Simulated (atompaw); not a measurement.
# Chlorine: generating and testing a PAW (atompaw) potential

Task: generate the file, and judge it by its logarithmic derivatives, its ghosts and its cutoff.

The numbers are computed with atompaw 4.2.0.5 (PBE, scalar-relativistic, spin-unpolarised reference atom).

## Step 1: Starting point

Typed settings, in words:

```
element                 : chlorine (Cl, Z = 17)
type                    : PAW
frozen core             : [Ne]
valence charge          : 7
reference configuration : 3s1.75 3p5.25
partial waves           : 3s (bound): rc 1.25 bohr; 3s channel at 2.1 Ry: rc 1.30 bohr; 3p (bound): rc 1.30 bohr; 3p channel at -0.3 Ry: rc 1.30 bohr; 3d channel at 0.5 Ry: rc 1.25 bohr
local potential         : troulliermartins scheme with l = 3 at 0 Ry, radius 0.90 bohr
core correction         : smooth core density matched at 0.80 bohr
augmentation charge     : sinc compensation charge, radius 0.95 bohr; PAW radius 1.30 bohr; waves and projectors: custom rrkj gramschmidtortho
```

An earlier all-electron run gives the scale for the radii.

All-electron outer shells of the reference configuration (PBE, scalar-relativistic, ld1.x):

| shell | level (eV) | outermost node (bohr) | outermost maximum (bohr) |
| --- | --- | --- | --- |
| 2s | -253.05 | 0.12 | 0.36 |
| 2p | -191.97 | – | 0.30 |
| 3s | -20.86 | 0.55 | 1.27 |
| 3p | -8.73 | 0.53 | 1.43 |

## Step 2: Generating the potential

Cl.input reads:

```
Cl 17
GGA-PBE scalarrelativistic loggrid 1500 logderivrange -4 5 226
3 3 0 0 0 0
3 0 1.75
3 1 5.25
0 0 0
c
c
v
c
v
2
1.30 0.95 0.90 0.80
y
2.1
n
y
-0.3
n
y
0.5
n
custom rrkj gramschmidtortho sinc
3 0 troulliermartins
1.25
1.30
1.30
1.30
1.25
PWSCFOUT
UPFDX 0.0125d0 UPFXMIN -7.d0 UPFZMESH 17.d0
END
```

Run with:

```bash
$ atompaw < Cl.input > Cl.log
```

Output in the file Cl (summary file):

```text
 Completed calculations for Cl (AE)

 Exchange-correlation type: GGA, Perdew-Burke-Ernzerhof

 Radial integration grid is logarithmic 
 r0 =   4.7245608E-04 h =   8.0317534E-03   n =      1500 rmax =   8.0000000E+01

 Scalar relativistic calculation

 AEatom converged in  30 iterations
   nz     =  17.00
   delta  =       5.749267522076E-16

 All Electron Orbital energies:         
  n  l      occupancy      energy
  1  0      2.0000000E+00 -2.0224328E+02
  2  0      2.0000000E+00 -1.8598437E+01
  3  0      1.7500000E+00 -1.5331831E+00
  2  1      6.0000000E+00 -1.4109745E+01
  3  1      5.2500000E+00 -6.4195725E-01

 Total energy
   Total                    :     -922.64411259680946

 ---
 Completed calculations for Cl (SC)

 Exchange-correlation type: GGA, Perdew-Burke-Ernzerhof

 Radial integration grid is logarithmic 
 r0 =   4.7245608E-04 h =   8.0317534E-03   n =      1500 rmax =   8.0000000E+01

 Scalar relativistic calculation

 SCatom converged in   2 iterations
   nz     =  17.00
   delta  =       5.604518967612E-17

 Valence Electron Orbital energies:         
  n  l      occupancy      energy
   3  0      1.7500000E+00 -1.5331831E+00
   3  1      5.2500000E+00 -6.4195725E-01

 Total energy
   Total                    :     -922.64411259634733
   Valence                  :      -78.97587138335849

 PAW parameters: 
       lmax =            2
         rc =    1.3091970412564662     
        irc =          988
   rc_shape =   0.95699497955822810     
    rc_vloc =   0.90464926862035722     
    rc_core =   0.80191623003186829     
   Vloc: Norm-conserving Troullier-Martins with l= 3;e=   0.0000E+00
   Projector type: RRKJ pseudization + Gram-Schmidt ortho.
   Sinc^2 compensation charge shape zeroed at   9.5699E-01

 Number of basis functions     5
 No.   n  nodes  l      Energy         Cp coeff         Occ
  1    3    2    0   -0.1533183E+01  0.1000000E+01  0.1750000E+01
  2  999    3    0    0.2100000E+01  0.8666788E-02  0.0000000E+00
  3    3    1    1   -0.6419573E+00  0.1000000E+01  0.5250000E+01
  4  999    2    1   -0.3000000E+00  0.1955908E-03  0.0000000E+00
  5  999    0    2    0.5000000E+00  0.1000000E+01  0.0000000E+00

 Eigenvalues of overlap operator (in the basis of projectors):
    1        4.12106956E-01
    2        8.10162759E-01
    3        1.12325729E+00
    4        8.45803736E+00
    5        8.74036436E+02

 Orbital leakage outside PAW augmentation regions
   orb  is_core?  %out_of_sphere
   1 0    T          -0.00
   2 0    T           0.10
   3 0    F          61.19
   2 1    T           0.15
   3 1    F          73.05

 Summary of PAW energies
   Total valence energy     :    -78.97495703776835
   Smooth energy            :     56.68730331587886
   One center               :   -135.66226035364721
   Smooth kinetic           :     11.44954946433538
   Vloc energy              :     -0.72203032096070
   Smooth exch-corr         :    -11.83405627690914
   One-center xc            :    -44.28255732553335
```

Run time: 0.86 s. Hardware: 1 thread, shared host.

All-electron and pseudo partial waves u(r) = r·R(r), from the program's wave files:

| r (bohr) | 3p AE | 3p PS | 3s AE | 3s PS |
| --- | --- | --- | --- | --- |
| 0.050 | -0.0732 | 0.0032 | 0.2349 | 0.0347 |
| 0.100 | -0.1942 | 0.0126 | 0.0898 | 0.0697 |
| 0.150 | -0.2923 | 0.0281 | -0.1264 | 0.1054 |
| 0.200 | -0.3480 | 0.0494 | -0.3016 | 0.1419 |
| 0.250 | -0.3609 | 0.0758 | -0.4048 | 0.1795 |
| 0.300 | -0.3380 | 0.1070 | -0.4370 | 0.2185 |
| 0.350 | -0.2881 | 0.1422 | -0.4111 | 0.2588 |
| 0.400 | -0.2193 | 0.1807 | -0.3426 | 0.3004 |
| 0.450 | -0.1387 | 0.2217 | -0.2456 | 0.3434 |
| 0.500 | -0.0519 | 0.2646 | -0.1320 | 0.3875 |
| 0.550 | 0.0370 | 0.3085 | -0.0109 | 0.4325 |
| 0.600 | 0.1247 | 0.3528 | 0.1108 | 0.4780 |
| 0.650 | 0.2091 | 0.3968 | 0.2283 | 0.5237 |
| 0.700 | 0.2887 | 0.4400 | 0.3385 | 0.5690 |
| 0.750 | 0.3624 | 0.4817 | 0.4390 | 0.6135 |
| 0.800 | 0.4297 | 0.5215 | 0.5290 | 0.6565 |
| 0.850 | 0.4906 | 0.5592 | 0.6080 | 0.6975 |
| 0.900 | 0.5449 | 0.5943 | 0.6761 | 0.7358 |
| 0.950 | 0.5928 | 0.6268 | 0.7336 | 0.7709 |
| 1.000 | 0.6344 | 0.6564 | 0.7808 | 0.8022 |
| 1.050 | 0.6698 | 0.6830 | 0.8184 | 0.8293 |
| 1.100 | 0.6995 | 0.7065 | 0.8470 | 0.8516 |
| 1.150 | 0.7238 | 0.7269 | 0.8674 | 0.8688 |
| 1.200 | 0.7430 | 0.7440 | 0.8805 | 0.8807 |
| 1.250 | 0.7576 | 0.7578 | 0.8869 | 0.8869 |
| 1.300 | 0.7681 | 0.7681 | 0.8876 | 0.8876 |

## Step 3: Logarithmic derivatives

Taken from the files of the generation run. The phase is arctan(r·u′/u) with u = r·R, unwrapped, with energies in Ry. A pole is an energy at which the radial function vanishes at the test radius. The pseudo phase is shifted by a multiple of π to meet the all-electron one at the reference energy. Levels narrower than the energy grid can be missing from the poles. The last column is the largest difference on the grid between −1 and +1 Ry.

| channel | radius (bohr) | reference (Ry) | poles AE | poles PS | window around the reference with phases within 0.05 rad (Ry) | largest difference near zero (rad) |
| --- | --- | --- | --- | --- | --- | --- |
| s | 1.31 | -1.53 | none | none | the whole range | 0.000 |
| p | 1.31 | -0.64 | none | none | the whole range | 0.000 |
| d | 1.31 | 0.50 | none | none | the whole range | 0.001 |

Phases (rad) along the scan:

| E (Ry) | d AE | d PS | s AE | s PS |
| --- | --- | --- | --- | --- |
| -4.00 | 1.198 | 1.200 | 0.887 | 0.887 |
| -3.52 | 1.177 | 1.179 | 0.789 | 0.789 |
| -3.04 | 1.151 | 1.153 | 0.658 | 0.658 |
| -2.56 | 1.121 | 1.123 | 0.481 | 0.481 |
| -2.08 | 1.085 | 1.086 | 0.246 | 0.246 |
| -1.60 | 1.039 | 1.040 | -0.042 | -0.042 |
| -1.12 | 0.981 | 0.982 | -0.348 | -0.348 |
| -0.64 | 0.905 | 0.906 | -0.620 | -0.620 |
| -0.16 | 0.803 | 0.803 | -0.835 | -0.835 |
| 0.32 | 0.660 | 0.660 | -0.996 | -0.996 |
| 0.80 | 0.455 | 0.455 | -1.115 | -1.115 |
| 1.28 | 0.169 | 0.171 | -1.204 | -1.204 |
| 1.76 | -0.186 | -0.179 | -1.274 | -1.274 |
| 2.24 | -0.539 | -0.526 | -1.329 | -1.329 |
| 2.72 | -0.822 | -0.804 | -1.374 | -1.374 |
| 3.20 | -1.025 | -1.004 | -1.411 | -1.411 |
| 3.68 | -1.167 | -1.145 | -1.442 | -1.442 |
| 4.16 | -1.270 | -1.247 | -1.470 | -1.469 |
| 4.64 | -1.347 | -1.323 | -1.493 | -1.493 |

## Step 4: Cutoff and ghost test in a Bessel basis

A separate test, outside the generator: the pseudo-atom's Hamiltonian at the reference potential is diagonalised in spherical Bessel functions j_l(qr) that vanish at 20 bohr, with q² up to the cutoff.

All-electron valence levels (Ry): 3s -1.5332, 3p -0.6420. The lowest levels of each channel (Ry) by cutoff; the last column sums, over occupied levels, occupation times the distance from the level at 400 Ry. A positive value at high cutoff is not a bound level.

| cutoff (Ry) | s #1 | s #2 | p #1 | d #1 | f #1 | Σ f·Δε (mRy) |
| --- | --- | --- | --- | --- | --- | --- |
| 8 | -1.5193 | -0.0249 | -0.5685 | 0.0746 | 0.1189 | 410.5 |
| 15 | -1.5263 | -0.0251 | -0.6375 | 0.0745 | 0.1189 | 35.9 |
| 21 | -1.5311 | -0.0252 | -0.6411 | 0.0744 | 0.1189 | 8.8 |
| 35 | -11.5683 | -1.5322 | -0.6417 | 0.0743 | 0.1189 | 3.4 |
| 45 | -22.3565 | -1.5330 | -0.6419 | 0.0743 | 0.1189 | 1.3 |
| 50 | -25.6209 | -1.5331 | -0.6419 | 0.0743 | 0.1189 | 0.8 |
| 60 | -27.6433 | -1.5332 | -0.6420 | 0.0743 | 0.1189 | 0.4 |
| 400 | -28.6191 | -1.5333 | -0.6420 | 0.0743 | 0.1189 | 0.0 |

The sum stays within 10 mRy from 21 Ry and within 1 mRy from 50 Ry. The sum leaves out empty levels, which can need more. Ghost test: ghost state, bound below the all-electron valence or empty levels of the same l: s at -389.4 eV.

## Step 5: Summary of results

| quantity | value |
| --- | --- |
| cutoffs for 10 and 1 mRy, occupied levels | 21 Ry and 50 Ry |
| bound ghosts | s at -389.38 eV |
| largest phase difference near zero energy, channels read | 0.001 rad |
| lowest eigenvalue of the overlap (Bessel basis) | 0.096 (s) |
| share of valence orbitals outside the PAW sphere | 3s 61 %, 3p 73 % |
| UPF file | written |

In words: A bound ghost (s) makes it unfit for use: electrons can fall into a state that the atom doesn't have. The potential is soft on the atom at that tolerance: the looser tolerance needs 21 Ry. The slowest occupied level is 3s: taken alone it needs 40 Ry to come within 1 mRy, against 21 Ry for 3p. Near zero energy the phases of the channels with partial waves agree within 0.001 rad. These are tests on the free atom; a crystal test is still owed.
